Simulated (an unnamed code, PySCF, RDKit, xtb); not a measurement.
# C2H3ClF2Zn: from the formula to a structure

Given the formula C2H3ClF2Zn and nothing else, which arrangement of the atoms is the most stable in the gas at 298.15 K, and what are its properties?

The funnel: GFN2-xTB relaxations, single points with a density functional, relaxations at PBE-D3(BJ)/def2-SVP, harmonic vibrations, and a last energy at a higher level. All values are calculated.

7 further runs of the same task are left out: 7 set aside as unsound or not needed.

### 1 Drawing up candidates

A program enumerates the bonding patterns with one Lewis structure each (two rings at most, one unusual centre or charged pair), with their diastereomers. O–O, O–halogen and N–halogen bonds and N–N–N chains are not drawn. That gives 27 candidates.

c043 F[C](F)([ZnH])CCl; c069 FC[C@](F)(Cl)[ZnH]; c085 [CH2+][Zn-]([F])[C@H](F)Cl; c102 FC[CH+][Zn-]([F])[Cl]; c108 C[C](F)(F)[Zn][Cl]; c118 F[CH2][Zn][C@H](F)Cl; c137 [F][Zn][CH2][C@H](F)Cl; c144 [CH3][Zn-]([Cl])[C+](F)F; c252 F[CH+][Zn-]([Cl])[CH2]F; c275 [CH3][Zn][C](F)(F)Cl; c329 [F][Zn][C@H](F)CCl; c416 FC[C@H](F)[Zn][Cl]; c429 FC[C@H](Cl)[Zn][F]; c445 F[CH+][Zn-]([F])[CH2]Cl; c578 FC(F)(Cl)[CH2][ZnH]; c594 F[CH](F)[Zn][CH2]Cl; c599 FC(F)[C@H](Cl)[ZnH]; c627 [F][Zn-]([F])[CH+]CCl; c658 [CH3][Zn-]([F])[C+](F)Cl; c678 F[C@H](Cl)[C@H](F)[ZnH]; c723 C[C+](Cl)[Zn-]([F])[F]; c820 FC(F)[CH2][Zn][Cl]; c849 C[C@](F)(Cl)[Zn][F]; c872 F[C@H]([ZnH])[C@@H](F)Cl; c875 C[C+](F)[Zn-]([F])[Cl]; c909 [CH2+][Zn-]([Cl])[CH](F)F; c931 F[CH2][Zn-]([F])[CH+]Cl.

Candidates are built by distance geometry, with a force field where one applies, in up to four conformers (letters a to d). 10 starts with atoms placed at random are added, to find patterns that the rules miss.

### 2 Search with GFN2-xTB

All 84 starts are relaxed the same way. One of them, c429c (enumerated, embedded by distance geometry), in full:

start.xyz

```xyz
9
c429c
C     -0.374073    -0.700028     0.351817
C     -1.018393     0.674606     0.438860
Cl     0.096651     1.836982    -0.346344
F     -0.212742    -1.010965    -1.014667
F     -2.001254     2.720338     3.443816
Zn    -1.663480     1.591372     1.873904
H     -1.048984    -1.433410     0.802257
H      0.694028    -0.685745     0.757817
H     -1.905204     0.611363    -0.186502
```

On the command line:

```
$ xtb start.xyz --gfn 2 --opt
```

Output, cut to the lines that bear on the results:

```text
* xtb version 6.7.1
[...]
          :  # basis functions                  33          :
[...]
          :  # electrons                        34          :
[...]
          :  Hamiltonian                  GFN2-xTB          :
[...]
          :  net charge                          0          :
          :  unpaired electrons                  0          :
[...]
   *** convergence criteria satisfied after 13 iterations ***
[...]
   *** GEOMETRY OPTIMIZATION CONVERGED AFTER 15 ITERATIONS ***
[...]
   *** convergence criteria satisfied after 3 iterations ***
[...]
         ::                     SUMMARY                     ::
         :::::::::::::::::::::::::::::::::::::::::::::::::::::
         :: total energy             -20.382838720441 Eh    ::
         :: gradient norm              0.000696227494 Eh/a0 ::
         :: HOMO-LUMO gap              3.039821206158 eV    ::
         ::.................................................::
         :: SCC energy               -20.464876377432 Eh    ::
         :: -> isotropic ES            0.088925416680 Eh    ::
         :: -> anisotropic ES          0.001791343612 Eh    ::
         :: -> anisotropic XC         -0.003713932720 Eh    ::
         :: -> dispersion             -0.005506909742 Eh    ::
         :: repulsion energy           0.082037656991 Eh    ::
         :: add. restraining           0.000000000000 Eh    ::
         :: total charge               0.000000000000 e     ::
         :::::::::::::::::::::::::::::::::::::::::::::::::::::
[...]
        17        2.0000           -0.4274769             -11.6322 (HOMO)
        18                         -0.3157655              -8.5924 (LUMO)
[...]
          | TOTAL ENERGY              -20.382838720441 Eh   |
          | GRADIENT NORM               0.000696227494 Eh/α |
          | HOMO-LUMO GAP               3.039821206158 eV   |
           -------------------------------------------------
[...]
```

### 3 What the search left

84 of the 84 relaxations converged; 31 ended on a minimum already found. 53 distinct structures remain, the lowest 22 here:

```csv
label,start,SMILES after,spin,energy (kcal/mol),note
c820a,drawn,FC(F)[CH2][Zn][Cl],singlet,0.0,
c137b,drawn,[F][Zn][CH2][CH]([F])[Cl] ‡,singlet,0.9,
c909b,drawn,FC(F)[CH2][Zn][Cl],singlet,2.3,bonds changed
c909a,drawn,FC(F)[CH2][Zn][Cl],singlet,2.4,bonds changed
c085a,drawn,[F][CH]1[CH2][Zn]([F])[Cl]1 ‡,singlet,2.5,bonds changed
c445b,drawn,[F][CH]1[CH2][Cl][Zn]1[F] ‡,singlet,3.9,bonds changed
c108c,drawn,C[C](F)(F)[Zn][Cl],singlet,6.0,
c102b,drawn,FC[C@H](Cl)[Zn][F],singlet,6.3,bonds changed
c085c,drawn,[F][Zn][CH2][C@H](F)Cl,singlet,6.5,bonds changed
c137c,drawn,[F][Zn][CH2][C@H](F)Cl,singlet,6.5,
c137a,drawn,[F][Zn][CH2][C@H](F)Cl,singlet,6.5,
c252a,drawn,FC[C@H](F)[Zn][Cl],singlet,7.2,bonds changed
c849c,drawn,C[C@](F)(Cl)[Zn][F],singlet,7.2,
c429c,drawn,FC[C@H](Cl)[Zn][F],singlet,12.0,
c329b,drawn,[F][Zn][C@H](F)CCl,singlet,13.7,
c329a,drawn,[F][Zn][C@H](F)CCl,singlet,13.8,
c416a,drawn,FC[C@H](F)[Zn][Cl],singlet,14.0,
c578b,drawn,[F][C]([F])([Cl])[CH2][ZnH] ‡,singlet,15.3,
c146,random,[CH2][C]([F])[Zn]([F])[ClH] ‡,singlet,18.4,
c043b,drawn,[F][C]1([F])[CH2][Cl][ZnH]1 ‡,singlet,19.9,bonds changed
c599b,drawn,[F][CH]([F])[CH]([Cl])[ZnH] ‡,singlet,20.2,
c599a,drawn,FC(F)[C@H](Cl)[ZnH],singlet,21.2,
```

‡ marks the bonded skeleton alone, with all bonds drawn single: no Lewis structure was assigned that passes a check against the bond lengths.

### 4 Single points on the low minima

A choice of the minima (the low ones first, few conformers of a pattern, up to a cap) and the lowest that fell apart get a single point at r2SCAN-D4/def2-SVP on the tight-binding geometry, and one at HF/STO-3G for comparison. The lowest singlets are also tried as triplets at the same geometry (label ending in t). Within 40 kcal/mol but not screened, among others: c909a, c137a, c146, c043b, c599b, c599a, c599c, c627a, c627b, c069a and 13 more. The first, c820a:

input.yaml

```yaml
crystal:
  periodic: [false, false, false]
  atoms:
    - symbol: C
      position_ang: [-1.757189, -0.115495, 0.281045]
    - symbol: C
      position_ang: [-0.417629, -0.660974, 0.672831]
    - symbol: Cl
      position_ang: [-2.670230, -1.975320, 3.797849]
    - symbol: F
      position_ang: [-2.655552, -1.143699, 0.222607]
    - symbol: F
      position_ang: [-2.225480, 0.678983, 1.289178]
    - symbol: Zn
      position_ang: [-1.193933, -1.476227, 2.362322]
    - symbol: H
      position_ang: [-1.825879, 0.450734, -0.659726]
    - symbol: H
      position_ang: [0.291303, 0.149444, 0.798080]
    - symbol: H
      position_ang: [-0.058884, -1.346932, -0.085850]
basis:
  gaussian: {orbitals: def2-SVP}
hamiltonian: {xc: r2scan, dispersion: d4}
scf: {lower_state_search: "off"}
output: {orbitals: {seedname: orbitals}}
```

On the command line:

```
$ dft run input.yaml --threads 2 --pin off --max-ram 4350MiB --events-out events.jsonl --progress --plain --runs-dir runs
```

Output, cut to the lines that bear on the results:

```text
Warning: RAYON_NUM_THREADS=2 ignored (pool sized by the plan → 2); use --threads N
Functional definition: r2SCAN
  name "r2SCAN"
[...]
1339 factors; their error is unknown
[...]
mean field -68479.19540903 eV, -2516.5640144160 hartree, gradient 4.8e-6 eV, S^2 0.000000; 0 other end points of the search recorded, 0 dependent functions left out
reference -68479.19542319 eV, -2516.5640149366 hartree; 40, 40 occupied and 80, 80 virtual orbitals, 1339 factors
Total energy: -68479.24443596 eV, -2516.5658161224 hartree
Checks for a lower state left out: stability, starts, cluster_reference, orbital_swaps, neighbouring_geometries, increment
```

Run time: 5.1 s. Hardware: 2 threads of AMD EPYC 7R43 (Zen 3), shared host; peak memory 0.17 GiB.

Relative energies in kcal/mol, each column from its lowest structure that stays in one piece:

```csv
label,SMILES,spin,GFN2-xTB,HF/STO-3G,r2SCAN-D4/def2-SVP
c909b,FC(F)[CH2][Zn][Cl],singlet,2.3,7.3,0.0
c820a,FC(F)[CH2][Zn][Cl],singlet,0.0,9.3,0.8
c108c,C[C](F)(F)[Zn][Cl],singlet,6.0,0.0,15.1
c252a,FC[C@H](F)[Zn][Cl],singlet,7.2,6.2,21.2
c085a,[F][CH]1[CH2][Zn]([F])[Cl]1 ‡,singlet,2.5,48.3,22.0
c137b,[F][Zn][CH2][CH]([F])[Cl] ‡,singlet,0.9,49.0,22.7
c416a,FC[C@H](F)[Zn][Cl],singlet,14.0,14.9,25.3
c137c,[F][Zn][CH2][C@H](F)Cl,singlet,6.5,25.2,26.9
c085c,[F][Zn][CH2][C@H](F)Cl,singlet,6.5,19.8,30.3
c102b,FC[C@H](Cl)[Zn][F],singlet,6.3,19.4,36.1
c445b,[F][CH]1[CH2][Cl][Zn]1[F] ‡,singlet,3.9,36.3,37.9
c429c,FC[C@H](Cl)[Zn][F],singlet,12.0,26.8,38.8
c849c,C[C@](F)(Cl)[Zn][F],singlet,7.2,20.8,39.4
c329a,[F][Zn][C@H](F)CCl,singlet,13.8,28.9,44.8
c578b,[F][C]([F])([Cl])[CH2][ZnH] ‡,singlet,15.3,105.1,46.5
c329b,[F][Zn][C@H](F)CCl,singlet,13.7,27.3,46.6
c108ct,C[C](F)(F)[Zn][Cl],triplet,–,–,89.1
c579,[FH].[F][CH][CH][Cl].[Zn] ‡,singlet,49.1,182.8,90.3
c909bt,FC(F)[CH2][Zn][Cl],triplet,–,–,121.7
```

‡ marks the bonded skeleton alone, with all bonds drawn single: no Lewis structure was assigned that passes a check against the bond lengths.

Measured from c909b, GFN2-xTB misplaces c445b by 36 kcal/mol against r2SCAN-D4/def2-SVP, so minima dropped on its energies alone could hide the lowest isomer.

### 5 Patterns that tight binding lost

Some ordinary bonding patterns rearranged or fell apart under GFN2-xTB. Their starts are relaxed at r2SCAN-D4/def2-SVP instead (label ending in r). The first, c069ar:

input.yaml

```yaml
crystal:
  periodic: [false, false, false]
  atoms:
    - {symbol: C, position_ang: [-1.207729, 0.365458, 0.546133]}
    - {symbol: C, position_ang: [-2.035133, -0.661405, 1.314513]}
    - {symbol: Cl, position_ang: [-2.212572, -0.270179, 3.013376]}
    - {symbol: F, position_ang: [-0.960561, -0.112362, -0.737667]}
    - {symbol: F, position_ang: [-3.161018, -0.921231, 0.690160]}
    - {symbol: Zn, position_ang: [-0.994140, -2.264464, 1.204356]}
    - {symbol: H, position_ang: [-1.720454, 1.356627, 0.504765]}
    - {symbol: H, position_ang: [-0.304560, 0.490636, 1.169820]}
    - {symbol: H, position_ang: [0.115520, -3.462534, 1.099783]}
basis:
  gaussian: {orbitals: def2-SVP}
hamiltonian: {xc: {name: r2SCAN}, dispersion: d4}
scf: {lower_state_search: "off"}
relax: {f_tol: 0.01}
output: {orbitals: {seedname: orbitals}}
```

On the command line:

```
$ dft run input.yaml --threads 2 --pin off --max-ram 4350MiB --events-out events.jsonl --progress --plain --runs-dir runs
```

Output, cut to the lines that bear on the results:

```text
Warning: RAYON_NUM_THREADS=2 ignored (pool sized by the plan → 2); use --threads N
[...]
Functional definition: r2SCAN
  name "r2SCAN"
[...]
1339 factors; their error is unknown
[...]
mean field -68476.21221242 eV, -2516.4543839627 hartree, gradient 7.1e-6 eV, S^2 0.000000; 0 other end points of the search recorded, 0 dependent functions left out
[...]
reference -68476.21222655 eV, -2516.4543844821 hartree; 40, 40 occupied and 80, 80 virtual orbitals, 1339 factors
[...]
Atom 5 at    -0.871979    -2.383061     1.153481 Å, force     0.001786    -0.000658    -0.003436 eV/Å
Atom 6 at    -1.928552     1.258961     0.397359 Å, force    -0.000387     0.000824    -0.000339 eV/Å
Atom 7 at    -0.368236     0.768942     1.170559 Å, force    -0.001405    -0.001161     0.000098 eV/Å
Atom 8 at    -0.055556    -3.672694     1.096036 Å, force     0.000109     0.000619    -0.000194 eV/Å
Dipole moment:     0.235256     0.008577     0.034453 e Å
Checks for a lower state left out: stability, starts, cluster_reference, orbital_swaps, neighbouring_geometries, increment
```

It took 43 s on 2 threads of AMD EPYC 7R43 (Zen 3), shared host; peak memory 0.17 GiB.

Energies at r2SCAN-D4/def2-SVP after that relaxation, from the lowest structure of the screen (which was not relaxed at this level):

```csv
label,SMILES,spin,energy (kcal/mol)
c069ar,FC[C@](F)(Cl)[ZnH],singlet,57.3
c578ar,FC(F)(Cl)[CH2][ZnH],singlet,37.6
```

### 6 Third filter: density-functional geometries

3 candidates are relaxed at PBE-D3(BJ)/def2-SVP (chosen among the lowest in one piece). The first, c909b:

input.yaml

```yaml
basis:
  gaussian:
    orbitals: def2-SVP
crystal:
  periodic: [false, false, false]
  atoms:
    - {symbol: C, position_ang: [-2.181974, -0.336904, -0.569495]}
    - {symbol: C, position_ang: [-1.658706, -0.034386, 0.808589]}
    - {symbol: Cl, position_ang: [-4.485938, -3.418527, 0.859316]}
    - {symbol: F, position_ang: [-0.324549, 0.179294, 0.817515]}
    - {symbol: F, position_ang: [-1.852676, -1.132153, 1.629759]}
    - {symbol: Zn, position_ang: [-3.440006, -1.873057, -0.123234]}
    - {symbol: H, position_ang: [-2.600966, 0.549918, -1.029635]}
    - {symbol: H, position_ang: [-1.359527, -0.690913, -1.186216]}
    - {symbol: H, position_ang: [-2.140133, 0.817002, 1.310413]}
hamiltonian:
  xc: {name: PBE}
  dispersion: d3bj
relax:
  f_tol: 0.003
scf:
  lower_state_search: off
```

On the command line:

```
$ dft run input.yaml --threads 2 --pin off --max-ram 4350MiB --events-out events.jsonl --progress --plain --runs-dir runs
```

Output, cut to the lines that bear on the results:

```text
Warning: RAYON_NUM_THREADS=2 ignored (pool sized by the plan → 2); use --threads N
[...]
Functional definition: PBE
  name "PBE"
[...]
1339 factors; their error is unknown
[...]
mean field -68463.31189097 eV, -2515.9803058935 hartree, gradient 3.9e-6 eV, S^2 0.000000; 0 other end points of the search recorded, 0 dependent functions left out
[...]
reference -68463.31193288 eV, -2515.9803074337 hartree; 40, 40 occupied and 80, 80 virtual orbitals, 1339 factors
[...]
Atom 5 at    -3.497663    -1.869387    -0.004505 Å, force    -0.000517     0.000556     0.000192 eV/Å
Atom 6 at    -2.615167     0.323380    -1.012784 Å, force    -0.000064    -0.000168     0.000521 eV/Å
Atom 7 at    -1.372260    -0.967575    -1.020198 Å, force     0.000089     0.000594     0.000016 eV/Å
Atom 8 at    -2.236918     0.720722     1.418560 Å, force    -0.000135    -0.000565    -0.000525 eV/Å
Dipole moment:    -0.047637     0.339859    -0.277154 e Å
Checks for a lower state left out: stability, starts, cluster_reference, orbital_swaps, neighbouring_geometries, increment
```

It took 45 s on 2 threads of AMD EPYC 7R43 (Zen 3), shared host; peak memory 0.17 GiB.

Energy change by step (eV): 0.0000, -0.1112, -0.1614, -0.1716, -0.1763, -0.1838, -0.1846, -0.1912, -0.1926, -0.1929, -0.1929, -0.1930, -0.1930.

After the run. Bond lengths: C1–C2 1.506 Å, C2–F4 1.371 Å, C2–F5 1.384 Å, C1–Zn6 1.944 Å, Cl3–Zn6 2.117 Å, C1–H7 1.109 Å, C1–H8 1.111 Å, C2–H9 1.115 Å. Some angles: C1–C2–F4 111.4°, C1–C2–F5 109.9°, F4–C2–F5 106.9°, C2–C1–Zn6 110.4°, C1–Zn6–Cl3 178.8°, C1–C2–H9 113.6°, F4–C2–H9 107.4°, F5–C2–H9 107.3°, C2–C1–H7 110.5°, C2–C1–H8 108.2°.

### 7 After refinement

```csv
label,spin,r2SCAN-D4/def2-SVP (kcal/mol),"PBE-D3(BJ)/def2-SVP, relaxed (kcal/mol)",time
c820a,singlet,0.8,0.0,32 s
c909b,singlet,0.0,1.4,45 s
c108c,singlet,15.1,7.6,39 s
```

c820a: Bond lengths: C1–C2 1.504 Å, C1–F4 1.377 Å, C1–F5 1.377 Å, C2–Zn6 1.950 Å, Cl3–Zn6 2.119 Å, C1–H7 1.116 Å, C2–H8 1.109 Å, C2–H9 1.109 Å. Some angles: C1–C2–Zn6 107.4°, C2–C1–F4 109.9°, C2–C1–F5 109.9°, F4–C1–F5 107.1°, C2–Zn6–Cl3 178.1°, C1–C2–H8 110.1°, C1–C2–H9 110.1°, Zn6–C2–H8 110.7°, Zn6–C2–H9 110.7°, C2–C1–H7 115.2°.

c909b: Bond lengths: C1–C2 1.506 Å, C2–F4 1.371 Å, C2–F5 1.384 Å, C1–Zn6 1.944 Å, Cl3–Zn6 2.117 Å, C1–H7 1.109 Å, C1–H8 1.111 Å, C2–H9 1.115 Å. Some angles: C1–C2–F4 111.4°, C1–C2–F5 109.9°, F4–C2–F5 106.9°, C2–C1–Zn6 110.4°, C1–Zn6–Cl3 178.8°, C1–C2–H9 113.6°, F4–C2–H9 107.4°, F5–C2–H9 107.3°, C2–C1–H7 110.5°, C2–C1–H8 108.2°.

c108c: Bond lengths: C1–C2 1.512 Å, C2–F4 1.384 Å, C2–F5 1.384 Å, C2–Zn6 1.997 Å, Cl3–Zn6 2.124 Å, C1–H7 1.111 Å, C1–H8 1.107 Å, C1–H9 1.107 Å. Some angles: C1–C2–F4 108.6°, C1–C2–F5 108.6°, C1–C2–Zn6 115.1°, F4–C2–F5 106.3°, F4–C2–Zn6 108.9°, F5–C2–Zn6 109.0°, C2–Zn6–Cl3 179.6°, C2–C1–H7 109.0°, C2–C1–H8 110.6°, C2–C1–H9 110.6°.

### 8 Harmonic analysis of the finalists

The lowest few in one piece go on as finalists. Harmonic vibrations at PBE-D3(BJ)/def2-SVP test each finalist and give the zero-point energy and the thermal terms. The first, c820a:

input.yaml

```yaml
crystal:
  periodic: [false, false, false]
  atoms:
    - {symbol: C, position_ang: [-1.781631, -0.005704, 0.104735]}
    - {symbol: C, position_ang: [-0.641582, -0.688696, 0.808664]}
    - {symbol: Cl, position_ang: [-2.066412, -2.369578, 4.228101]}
    - {symbol: F, position_ang: [-2.773881, -0.919509, -0.174340]}
    - {symbol: F, position_ang: [-2.332782, 0.952090, 0.927036]}
    - {symbol: Zn, position_ang: [-1.355409, -1.482464, 2.439989]}
    - {symbol: H, position_ang: [-1.514699, 0.496176, -0.855085]}
    - {symbol: H, position_ang: [0.154520, 0.046001, 1.045664]}
    - {symbol: H, position_ang: [-0.201597, -1.467802, 0.153572]}
basis:
  gaussian: {orbitals: def2-SVP}
magnetization: {spin_polarized: false, initial_magnetization: 0}
hamiltonian: {xc: {name: PBE}, dispersion: d3bj}
scf: {lower_state_search: "off"}
phonons: {}
```

On the command line:

```
$ dft run input.yaml --threads 2 --pin off --max-ram 4350MiB --events-out events.jsonl --progress --plain --runs-dir runs
```

Output, cut to the lines that bear on the results:

```text
Warning: RAYON_NUM_THREADS=2 ignored (pool sized by the plan → 2); use --threads N
Functional definition: PBE
  name "PBE"
[...]
1339 factors; their error is unknown
[...]
mean field -68463.56797528 eV, -2515.9897168183 hartree, gradient 6.2e-6 eV, S^2 0.000000; 0 other end points of the search recorded, 0 dependent functions left out
[...]
reference -68463.56801926 eV, -2515.9897184348 hartree; 40, 40 occupied and 80, 80 virtual orbitals, 1339 factors
[...]
Atom 7 at     0.154520     0.046001     1.045664 Å, force     0.000463    -0.000207     0.000128 eV/Å
Atom 8 at    -0.201597    -1.467802     0.153572 Å, force     0.000463    -0.000221     0.000150 eV/Å
Dipole moment:     0.516896     0.146869    -0.455716 e Å
Vibrations: 40.93 58.20 110.89 128.58 357.78 379.90 482.57 540.67 706.78 712.19 906.53 965.28 1101.99 1140.71 1164.42 1318.18 1337.61 1371.18 2966.63 3015.15 3077.62 cm⁻¹, zero-point energy 1.356623 eV
Checks for a lower state left out: stability, starts, cluster_reference, orbital_swaps, neighbouring_geometries, increment
```

It took 2.3 min on 2 threads of AMD EPYC 7R43 (Zen 3), shared host; peak memory 0.17 GiB.

### 9 Thermal terms of the finalists

At 298.15 K and 1 atm, ideal gas, rigid rotor and harmonic oscillator:

```csv
label,SMILES,spin,point group,lowest mode (cm⁻¹),zero-point (kcal/mol),G − E (kcal/mol)
c820a,FC(F)[CH2][Zn][Cl],singlet,Cs,41,31.3,9.6
c909b,FC(F)[CH2][Zn][Cl],singlet,C1,35,31.2,9.1
c108c,C[C](F)(F)[Zn][Cl],singlet,Cs,62,30.5,9.2
```

Chiral structures get −RT ln 2 for their mirror image.

### 10 The final energy

Single points at CCSD(T)/def2-SVP + MP2/def2-TZVPP - MP2/def2-SVP on the refined geometries decide the order.

c820a, CCSD(T)/def2-SVP:

input.yaml

```yaml
basis:
  gaussian:
    orbitals: def2-SVP
crystal:
  periodic: [false, false, false]
  atoms:
    - symbol: C
      position_ang: [-1.781631, -0.005704, 0.104735]
    - symbol: C
      position_ang: [-0.641582, -0.688696, 0.808664]
    - symbol: Cl
      position_ang: [-2.066412, -2.369578, 4.228101]
    - symbol: F
      position_ang: [-2.773881, -0.919509, -0.174340]
    - symbol: F
      position_ang: [-2.332782, 0.952090, 0.927036]
    - symbol: Zn
      position_ang: [-1.355409, -1.482464, 2.439989]
    - symbol: H
      position_ang: [-1.514699, 0.496176, -0.855085]
    - symbol: H
      position_ang: [0.154520, 0.046001, 1.045664]
    - symbol: H
      position_ang: [-0.201597, -1.467802, 0.153572]
correlation:
  method: ccsd_t
  frozen_orbitals: {C: 1, Cl: 5, F: 1, H: 0, Zn: 5}
```

On the command line:

```
$ dft run input.yaml --threads 2 --pin off --max-ram 4350MiB --events-out events.jsonl --progress --plain --runs-dir runs
```

Output, cut to the lines that bear on the results:

```text
Warning: RAYON_NUM_THREADS=2 ignored (pool sized by the plan → 2); use --threads N
Functional definition: HF
  name "HF"
[...]
1165 factors; integrals over basis functions are off by at most 1.2e-3 eV
[...]
mean field -68385.37344304 eV, -2513.1161207607 hartree, gradient 2.3e-6 eV, S^2 0.000000; 0 other end points of the search recorded, 0 dependent functions left out
14 core orbitals not correlated: weight in the atoms' cores, before any rotation towards them, 1.000 or more for the frozen orbitals, at most 0.000 for the correlated occupied ones
reference -68385.37344304 eV, -2513.1161207607 hartree; 26, 26 occupied and 80, 80 virtual orbitals, 1165 factors
second order -31.07636713 eV of doubles, -0.00000000 eV of singles
cycle   1  -30.40835327 eV  change    6.7e-1 eV  update   1.3e-1
[...]
cycle   9  -31.33288157 eV  change   -3.1e-5 eV  update   2.7e-5
perturbative correction -0.77535322 eV, -0.0284937051 hartree
Total energy: -68417.48167782 eV, -2514.2960766252 hartree
```

It took 50 s on 2 threads of AMD EPYC 7R43 (Zen 3), shared host; peak memory 0.77 GiB.

(Continued in part 2 of 2.)
